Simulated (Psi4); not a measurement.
# UPBE/cc-pVTZ (sweep point 4) run of CBrCl (SMILES Cl[C]Br)

What is the vertical triplet–singlet gap of CBrCl at UPBE/cc-pVTZ (sweep point 4)? The job is set up through a Python script.

Program for the calculation: Psi4 1.11.

4 further runs of the same task are left out: 4 set aside as unsound or not needed.

**1. The structure to begin with**

The species is CBrCl (3 atoms), meant as a triplet with charge 0. SMILES: `Cl[C]Br`. The shape is that of a GFN2-xTB optimisation.

Bond lengths: Cl1–C2 1.645 Å, C2–Br3 1.822 Å. Angles: Cl1–C2–Br3 129.6°.

**2. A single-point energy at UPBE/cc-pVTZ (sweep point 4)**

run.py

```python
import psi4

psi4.set_memory('1600 MB')
psi4.set_num_threads(1)
psi4.set_output_file('output.dat', False)

molecule = psi4.geometry("""
0 3
Cl     0.841840    -1.267140     0.326710
C     -0.349610    -0.272890    -0.220590
Br    -0.492230     1.540030    -0.106120
units angstrom
symmetry c1
""")

psi4.set_options({
    'basis': 'cc-pVTZ',
    'reference': 'uks',
    'puream': True,
    'scf_type': 'pk',
    'dft_radial_points': 50,
    'dft_spherical_points': 194,
    'maxiter': 150,
})

e = psi4.energy("pbe")
print('E =', round(e, 9))
```

The run is started by

```sh
$ python run.py
```

output.dat:

```text
[...]
  Running in c1 symmetry.
[...]
  Nuclear repulsion =  194.127063731705590
[...]
  Multiplicity = 3
[...]
  Nalpha       = 30
  Nbeta        = 28
[...]
    Number of basis functions: 107
[...]
   @UKS iter   1: -3071.39096467885656   -9.14815e-01   1.18751e-02 DIIS/ADIIS
[...]
   @UKS iter  10: -3071.78722413137166   -1.30972e-07   5.34978e-07 DIIS
[...]
   @S^2 Observed:                2.005582708E+00
[...]
    Orbital Energies [Eh]
    ---------------------
    Alpha Occupied:
       1A   -481.056664     2A   -100.747965     3A    -61.861971
       4A    -55.776776     5A    -55.773036     6A    -55.772895
       7A    -10.004828     8A     -9.231186     9A     -8.453561
      10A     -7.056039    11A     -7.046954    12A     -7.046539
      13A     -6.330055    14A     -6.318479    15A     -6.317913
      16A     -2.532750    17A     -2.529582    18A     -2.529138
      19A     -2.520662    20A     -2.520637    21A     -0.850444
      22A     -0.766030    23A     -0.553357    24A     -0.432451
      25A     -0.377658    26A     -0.375371    27A     -0.302592
      28A     -0.295583    29A     -0.229757    30A     -0.169941
    Alpha Virtual:
[...]
  @UKS Final Energy: -3071.78722413137166
   => Energetics <=
    Nuclear Repulsion Energy =            194.1270637317055900
    One-Electron Energy =               -4653.7768626810575370
    Two-Electron Energy =                1512.1330775969818205
    DFT Exchange-Correlation Energy =    -124.2705027790018306
    Empirical Dispersion Energy =           0.0000000000000000
    VV10 Nonlocal Energy =                  0.0000000000000000
    Total Energy =                      -3071.7872241313716586
[...]
 Multipole Moments:
 ------------------------------------------------------------------------------------
     Multipole            Electronic (a.u.)      Nuclear  (a.u.)        Total (a.u.)
 ------------------------------------------------------------------------------------
 L = 1.  Multiply by 2.5417464519 to convert [e a0] to [Debye]
 Dipole X            :         -2.1933545            2.3767327            0.1833782
 Dipole Y            :          6.4662246           -6.3567514            0.1094732
 Dipole Z            :          0.0000000            0.0000000            0.0000000
 Magnitude           :                                                    0.2135695
[...]
```

On the terminal:

```text
E = -3071.787224131
```

Run time: 15 s. Hardware: 1 thread of AMD EPYC 9R45 (Zen 5), shared host; peak memory 1.3 GiB.

**3. The singlet**

run.py

```python
import psi4

psi4.set_memory('1600 MB')
psi4.set_num_threads(1)
psi4.core.set_output_file('psi4.out', False)

molecule = psi4.geometry("""
Cl     0.841840    -1.267140     0.326710
C     -0.349610    -0.272890    -0.220590
Br    -0.492230     1.540030    -0.106120
symmetry c1
""")

psi4.set_options(dict(basis='cc-pVTZ', puream=True, scf_type='pk', dft_radial_points=50, dft_spherical_points=194))

e = psi4.energy("pbe")
print(f'pbe energy: {e:.10f} Eh')
for k, v in sorted(psi4.core.scalar_variables().items()):
    print(f'{k:45s} {v:18.10f}')
```

The run is started by

```sh
$ python run.py
```

psi4.out:

```text
[...]
  Running in c1 symmetry.
[...]
  Nuclear repulsion =  194.127063731705590
[...]
  Multiplicity = 1
[...]
  Nalpha       = 29
  Nbeta        = 29
[...]
    Number of basis functions: 107
[...]
   @RKS iter   1: -3071.42457791238940   -9.48429e-01   1.18280e-02 DIIS/ADIIS
[...]
   @RKS iter  10: -3071.79590440464108   -2.06751e-08   1.64596e-07 DIIS
[...]
    Orbital Energies [Eh]
    ---------------------
    Doubly Occupied:
       1A   -481.057676     2A   -100.754146     3A    -61.863543
       4A    -55.777505     5A    -55.775623     6A    -55.773801
       7A    -10.002580     8A     -9.238387     9A     -8.455116
      10A     -7.061767    11A     -7.056583    12A     -7.051737
      13A     -6.329641    14A     -6.323444    15A     -6.317992
      16A     -2.533388    17A     -2.532125    18A     -2.528186
      19A     -2.523558    20A     -2.523000    21A     -0.853140
      22A     -0.765808    23A     -0.545898    24A     -0.427856
      25A     -0.376013    26A     -0.361395    27A     -0.308548
      28A     -0.293281    29A     -0.179163
[...]
  @RKS Final Energy: -3071.79590440464108
   => Energetics <=
    Nuclear Repulsion Energy =            194.1270637317055900
    One-Electron Energy =               -4653.5963634363224628
    Two-Electron Energy =                1511.9105711882191372
    DFT Exchange-Correlation Energy =    -124.2371758882437973
    Empirical Dispersion Energy =           0.0000000000000000
    VV10 Nonlocal Energy =                  0.0000000000000000
    Total Energy =                      -3071.7959044046410781
[...]
 Multipole Moments:
 ------------------------------------------------------------------------------------
     Multipole            Electronic (a.u.)      Nuclear  (a.u.)        Total (a.u.)
 ------------------------------------------------------------------------------------
 L = 1.  Multiply by 2.5417464519 to convert [e a0] to [Debye]
 Dipole X            :         -1.9180423            2.3767327            0.4586905
 Dipole Y            :          6.5559819           -6.3567514            0.1992305
 Dipole Z            :         -0.0000000            0.0000000           -0.0000000
 Magnitude           :                                                    0.5000897
[...]
```

The script printed:

```text
pbe energy: -3071.7959044046 Eh
CURRENT ENERGY                                  -3071.7959044046
CURRENT REFERENCE ENERGY                        -3071.7959044046
DD SOLVATION ENERGY                                 0.0000000000
DFT FUNCTIONAL TOTAL ENERGY                     -3071.7959044046
DFT TOTAL ENERGY                                -3071.7959044046
DFT VV10 ENERGY                                     0.0000000000
DFT XC ENERGY                                    -124.2371758882
GRID ELECTRONS ALPHA                               29.0000342432
GRID ELECTRONS BETA                                29.0000342432
GRID ELECTRONS TOTAL                               58.0000684863
NUCLEAR REPULSION ENERGY                          194.1270637317
ONE-ELECTRON ENERGY                             -4653.5963634363
PCM POLARIZATION ENERGY                             0.0000000000
PE ENERGY                                           0.0000000000
SCF ITERATION ENERGY                            -3071.7959044046
SCF ITERATIONS                                     10.0000000000
SCF TOTAL ENERGY                                -3071.7959044046
TWO-ELECTRON ENERGY                              1511.9105711882
XC GRID RADIAL POINTS                              50.0000000000
XC GRID SPHERICAL POINTS                          194.0000000000
XC GRID TOTAL POINTS                            27259.0000000000
```

Wall time 14 s (1 thread of AMD EPYC 9R45 (Zen 5), shared host); peak memory 1.3 GiB.

**4. Summary of results**

Level: UPBE/cc-pVTZ (sweep point 4).

| quantity | value |
| --- | --- |
| triplet: total energy | -3071.78722 Eh |
| triplet: dipole moment | 0.54 D |
| triplet: HOMO energy (highest over α and β) | -4.62 eV |
| triplet: LUMO energy (lowest over α and β) | -4.13 eV |
| triplet: ⟨S²⟩ | 2.006 |
| singlet: total energy | -3071.79590 Eh |
| singlet: dipole moment | 1.27 D |
| singlet: HOMO energy | -4.88 eV |
| singlet: LUMO energy | -4.02 eV |
| singlet: HOMO–LUMO gap | 0.86 eV |
| vertical energy of the singlet above the triplet | -0.236 eV |

In words: At this shape the singlet lies 0.24 eV (5.4 kcal/mol) below the triplet.
